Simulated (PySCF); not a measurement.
**Ds⁹⁵⁺: ionisation energy with spin-orbit coupling**

Aim: the ionisation energy of darmstadtium from differences of total energies, at each level of theory, and how far each lands from the tabulated value where there is one.

Program: PySCF 2.14.0. Level of theory: two-component X2C-1e, generalised determinants. These are calculated values, not measurements, unless marked.

### 1 What is computed

| Quantity | Value |
| --- | --- |
| Element | darmstadtium (Z = 110) |
| Basis | an uncontracted even-tempered set (17 s from 46 bohr⁻², ratio 2.4; 15 p from 60 bohr⁻², ratio 2.4; 4 d from 200 bohr⁻², ratio 2.6; 4 f from 300 bohr⁻², ratio 2.6) |
| Hamiltonian | two-component X2C-1e, Gaussian nucleus, no Breit or QED terms; spin-orbit coupling, run by run: off; screened by Boettger's factors |
| Core shells frozen in the correlated runs | 1s2 (for Ds⁹⁵⁺) |
| State 1 | Ds⁹⁵⁺: [Ne] 3s2 3p3; 3p1/2 filled at m_j = -1/2, +1/2; 3p3/2 filled at m_j = +3/2 |
| Needed too, but not shown | Ds⁹⁶⁺ [Ne] 3s2 3p2 (3P) |
| Methods | GHF, GMP2 |

Outer shells as boxes (Hund's rule):

Ds95+ [Ne] 3s2 3p3
```
[Ne] core
3s [↑↓]
3p [↑ ][↑ ][↑ ]
```

All steps ran in one process of a driver on top of PySCF, which takes the settings above as its task.

The driver's launch:

```sh
$ OMP_NUM_THREADS=1 python sorun2.py TASK.json OUT
```

The integrals over 110 functions and the set-up took 0.91 s of CPU time.

### 2 Ds⁹⁵⁺: the ladder of methods

**GHF (spin-free)**

What it wrote:

```text
cycle= 1 E= -31171.9483779162  delta_E= -3.12e+04  |FDS-SDF|= 0.476
cycle= 2 E= -31171.9619115754  delta_E= -0.0135  |FDS-SDF|= 0.02
cycle= 3 E= -31171.9619193891  delta_E= -7.81e-06  |FDS-SDF|= 0.000558
cycle= 4 E= -31171.9619193949  delta_E= -5.86e-09  |FDS-SDF|= 5.37e-06
```

It took 5.7 s on 1 thread of Neoverse-N1, shared host, the integrals not counted.

Occupied spinors (without spin-orbit coupling the j labels only name the start):

```csv
spinor shell,electrons,mean energy (eV),weight of the nominal j,rms radius (bohr)
1s1/2,2,-194380.5,1.000,0.0111
2s1/2,2,-47188.9,1.000,0.0452
2p1/2,2,-38259.3,0.667,0.0458
2p3/2,4,-38259.3,0.833,0.0458
3s1/2,2,-18629.8,1.000,0.112
3p1/2,2,-16153.7,0.500,0.119
3p3/2,1,-16153.7,1.000,0.119
```

M_J = 3/2, ⟨J²⟩ = 3.750, ⟨L²⟩ = 0.000, ⟨S²⟩ = 3.750.

**GMP2 (spin-free)**

This step left no log, only its results.

Time after the integrals: 4 s (1 thread of Neoverse-N1, shared host).

With 13 electrons correlated and 44 very high virtual spinors dropped, the MP2 correlation energy is -0.64188 hartree. Largest pairs: 2p1/2-2p3/2 -0.1028, 2p3/2-2p3/2 -0.1023, 3p1/2-3s1/2 -0.0625, 2p3/2-2s1/2 -0.0512, 2p3/2-3s1/2 -0.0425.

**GHF (screened spin-orbit)**

What it wrote:

```text
cycle= 1 E= -31545.7548333422  delta_E= -3.15e+04  |FDS-SDF|= 2.72
cycle= 2 E= -31545.8371356215  delta_E= -0.0823  |FDS-SDF|= 0.0392
cycle= 3 E= -31545.8371844342  delta_E= -4.88e-05  |FDS-SDF|= 0.00106
cycle= 4 E= -31545.8371845302  delta_E= -9.6e-08  |FDS-SDF|= 5.52e-05
cycle= 5 E= -31545.8371845311  delta_E= -8.19e-10  |FDS-SDF|= 1.21e-06
```

Time after the integrals: 11 s (1 thread of Neoverse-N1, shared host).

Occupied spinors:

| spinor shell | electrons | mean energy (eV) | weight of the nominal j | rms radius (bohr) |
| --- | --- | --- | --- | --- |
| 1s1/2 | 2 | -194069.2 | 1.000 | 0.0111 |
| 2s1/2 | 2 | -47078.1 | 1.000 | 0.0453 |
| 2p1/2 | 2 | -45934.3 | 1.000 | 0.0372 |
| 2p3/2 | 4 | -35960.3 | 1.000 | 0.0490 |
| 3s1/2 | 2 | -18593.6 | 1.000 | 0.112 |
| 3p1/2 | 2 | -18193.7 | 1.000 | 0.105 |
| 3p3/2 | 1 | -15471.6 | 1.000 | 0.125 |

M_J = 3/2, ⟨J²⟩ = 3.750, ⟨L²⟩ = 2.825, ⟨S²⟩ = 1.602.

**GMP2 (screened spin-orbit)**

The driver printed no log here.

Time after the integrals: 2.1 s (1 thread of Neoverse-N1, shared host).

With 13 electrons correlated and 44 very high virtual spinors dropped, the MP2 correlation energy is -0.68135 hartree. Largest pairs: 2p3/2-2p3/2 -0.1023, 2p1/2-2p3/2 -0.0961, 2p3/2-3p1/2 -0.0583, 2p3/2-2s1/2 -0.0507, 2p3/2-3s1/2 -0.0473.

### 3 The energy differences

Ionisation energy: Ds⁹⁵⁺ [Ne] 3s2 3p3 [3p1/2^2 3p3/2^1, M_J = 3/2] → Ds⁹⁶⁺ [Ne] 3s2 3p2 [3p1/2^2, M_J = 0].

```csv
method,value (eV),less the reference (eV)
GHF (spin-free),16152.9,+652.9
GMP2 (spin-free),16153.8,+653.8
GHF (screened spin-orbit),15470.8,-29.2
GMP2 (screened spin-orbit),15471.8,-28.2
```

Reference: 15500 ± 400 eV (theoretical estimate listed by NIST; NIST Atomic Spectra Database, ionization energies). For this ion Breit and QED terms and the two-electron picture change, all absent here, are large against electron correlation. The spin-free rows have the spin-orbit operator switched off.

The differences also use runs on Ds⁹⁶⁺ [Ne] 3s2 3p2 (3P), which are not shown here.

### 4 Outcome

| quantity | value |
| --- | --- |
| ionisation energy, Ds⁹⁵⁺ | GHF (spin-free) 16152.9, GMP2 (screened spin-orbit) 15471.8 eV; reference 15500 ± 400 |

**Reading.** The methods span 682.96 eV, from GHF (screened spin-orbit) (15470.8) to GMP2 (spin-free) (16153.8). The reference is uncertain or not like for like (spin-orbit coupling or other relativistic terms), so no ranking of close methods is drawn. Spin-orbit coupling moves the difference by -681.974 eV at GMP2. All values hold for this basis alone; no basis-set limit was taken.
